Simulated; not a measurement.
The same calculation of CH₆AlBrSi, SMILES [SiH3][CH2][AlH][Br] as a Python script and as an input file (Python API).

The script, `run_opt.py`:
```python
"""Geometry optimisation of CH6AlBrSi."""

import itertools

import dft
from ase import Atoms
from ase.data import atomic_numbers, covalent_radii
import numpy as np

BASIS = "def2-SVP"
FUNCTIONAL = "cam_b3lyp"

atoms = Atoms(["Si", "C", "Al", "Br", "H", "H", "H", "H", "H", "H"], positions=[
    [-0.3517, 0.6244, 1.2698],
    [-0.6259, -0.5431, -0.1471],
    [0.7978, -0.2788, -1.4962],
    [2.3992, -2.0481, -1.9676],
    [-0.4548, 2.0366, 0.7204],
    [-1.4754, 0.4907, 2.2405],
    [0.9274, 0.4423, 1.9086],
    [-1.5667, -0.3513, -0.6373],
    [-0.5757, -1.5591, 0.2905],
    [1.009, 1.1352, -2.1786],
])
molecule = dft.Crystal.molecule_from_ase(atoms)

setup = molecule.calculation()
setup = setup.basis(gaussian=BASIS)
setup = setup.functional(FUNCTIONAL)
symbols = [site.symbol for site in molecule.cartesian_sites]
start = np.array([site.position_ang for site in molecule.cartesian_sites], dtype=float)
def progress(event):
    if event["event"] == "relax_step":
        row = event["data"]
        print(f"step {row['step']:3d}  E = {row['lagrangian_ev']:.6f} eV  largest force component {row['allowed_force_max_ev_ang']:.4f} eV/A")


data = setup.relax(force_tolerance=0.02, max_steps=100).session().plan().execute(on_event=progress).report
end = np.array(data["positions_ang"])

for key in ("converged", "free_energy_ev", "reference_energy_ev", "n_frozen", "n_occupied", "n_virtual"):
    print(f"{key:22s} {data[key]}")

# pairs closer than 1.2 times the sum of covalent radii, before or after
radius = [covalent_radii[atomic_numbers[s]] for s in symbols]
span = lambda where, i, j: np.linalg.norm(where[i] - where[j])
bonded = [(i, j) for i, j in itertools.combinations(range(len(symbols)), 2) if min(span(start, i, j), span(end, i, j)) < 1.2 * (radius[i] + radius[j])]
print("pair        before    after (A)")
for i, j in bonded:
    print(f"{symbols[i]}{i}-{symbols[j]}{j}".ljust(10), f"{span(start, i, j):8.4f} {span(end, i, j):8.4f}")
for first, second in list(itertools.combinations(bonded, 2)):
    shared = set(first) & set(second)
    if shared and symbols[(j := shared.pop())] != "H":
        i, k = sorted((set(first) | set(second)) - {j})
        u, v = end[i] - end[j], end[k] - end[j]
        angle = np.degrees(np.arccos(np.clip(u @ v / np.linalg.norm(u) / np.linalg.norm(v), -1, 1)))
        print(f"final angle {symbols[i]}{i}-{symbols[j]}{j}-{symbols[k]}{k}: {angle:.2f} deg")
with open("ch6albrsi_opt.xyz", "w") as handle:
    handle.write(f"{len(symbols)}\nrelaxed CH6AlBrSi\n")
    handle.writelines(f"{s:2s} {x:11.6f} {y:11.6f} {z:11.6f}\n" for s, (x, y, z) in zip(symbols, end))
```

```console
$ python run_opt.py
step   1  E = -85646.227705 eV  largest force component 1.8489 eV/A
step   2  E = -85646.501464 eV  largest force component 0.4998 eV/A
step   3  E = -85646.530788 eV  largest force component 0.2337 eV/A
step   4  E = -85646.534701 eV  largest force component 0.0601 eV/A
step   5  E = -85646.538144 eV  largest force component 0.0354 eV/A
step   6  E = -85646.538841 eV  largest force component 0.0489 eV/A
step   7  E = -85646.539214 eV  largest force component 0.0290 eV/A
step   8  E = -85646.539973 eV  largest force component 0.0159 eV/A
step   9  E = -85646.540728 eV  largest force component 0.0432 eV/A
step  10  E = -85646.541092 eV  largest force component 0.0594 eV/A
step  11  E = -85646.541397 eV  largest force component 0.0434 eV/A
step  12  E = -85646.541742 eV  largest force component 0.0247 eV/A
step  13  E = -85646.541850 eV  largest force component 0.0222 eV/A
step  14  E = -85646.541938 eV  largest force component 0.0208 eV/A
step  15  E = -85646.542000 eV  largest force component 0.0119 eV/A
converged              True
free_energy_ev         -85646.54214458841
reference_energy_ev    -85646.54214458841
n_frozen               0
n_occupied             [37, 37]
n_virtual              [75, 75]
pair        before    after (A)
Si0-C1       1.8563   1.8791
Si0-H4       1.5188   1.4919
Si0-H5       1.4909   1.4900
Si0-H6       1.4413   1.4912
C1-Al2       1.9791   1.9367
C1-H7        1.0780   1.1046
C1-H8        1.1074   1.1029
Al2-Br3      2.4325   2.2613
Al2-H9       1.5842   1.5731
final angle C1-Si0-H4: 110.27 deg
final angle C1-Si0-H5: 111.69 deg
final angle C1-Si0-H6: 110.44 deg
final angle Si0-C1-Al2: 116.74 deg
final angle Si0-C1-H7: 107.22 deg
final angle Si0-C1-H8: 107.89 deg
final angle H4-Si0-H5: 108.15 deg
final angle H4-Si0-H6: 107.86 deg
final angle H5-Si0-H6: 108.31 deg
final angle Al2-C1-H7: 107.82 deg
final angle Al2-C1-H8: 109.21 deg
final angle C1-Al2-Br3: 119.13 deg
final angle C1-Al2-H9: 124.09 deg
final angle H7-C1-H8: 107.62 deg
final angle Br3-Al2-H9: 116.78 deg
```

`input.yaml`:
```yaml
crystal:
  periodic: [false, false, false]
  atoms:
    - { symbol: Si, position_ang: [-0.3517, 0.6244, 1.2698] }
    - { symbol: C, position_ang: [-0.6259, -0.5431, -0.1471] }
    - { symbol: Al, position_ang: [0.7978, -0.2788, -1.4962] }
    - { symbol: Br, position_ang: [2.3992, -2.0481, -1.9676] }
    - { symbol: H, position_ang: [-0.4548, 2.0366, 0.7204] }
    - { symbol: H, position_ang: [-1.4754, 0.4907, 2.2405] }
    - { symbol: H, position_ang: [0.9274, 0.4423, 1.9086] }
    - { symbol: H, position_ang: [-1.5667, -0.3513, -0.6373] }
    - { symbol: H, position_ang: [-0.5757, -1.5591, 0.2905] }
    - { symbol: H, position_ang: [1.009, 1.1352, -2.1786] }
basis:
  gaussian:
    orbitals: def2-SVP
hamiltonian:
  xc: cam_b3lyp
relax:
  f_tol: 0.02
  max_steps: 100
```

Caveats:
- Total energies depend on the basis set; only differences at equal settings carry meaning.
- The end point is the stationary point reached from this start; no frequency run checks that it is a minimum, and the basis set is modest.
- The whole script took 110 s on 1 thread of Arm Neoverse V1 (shared host), peak memory 0.38 GiB.
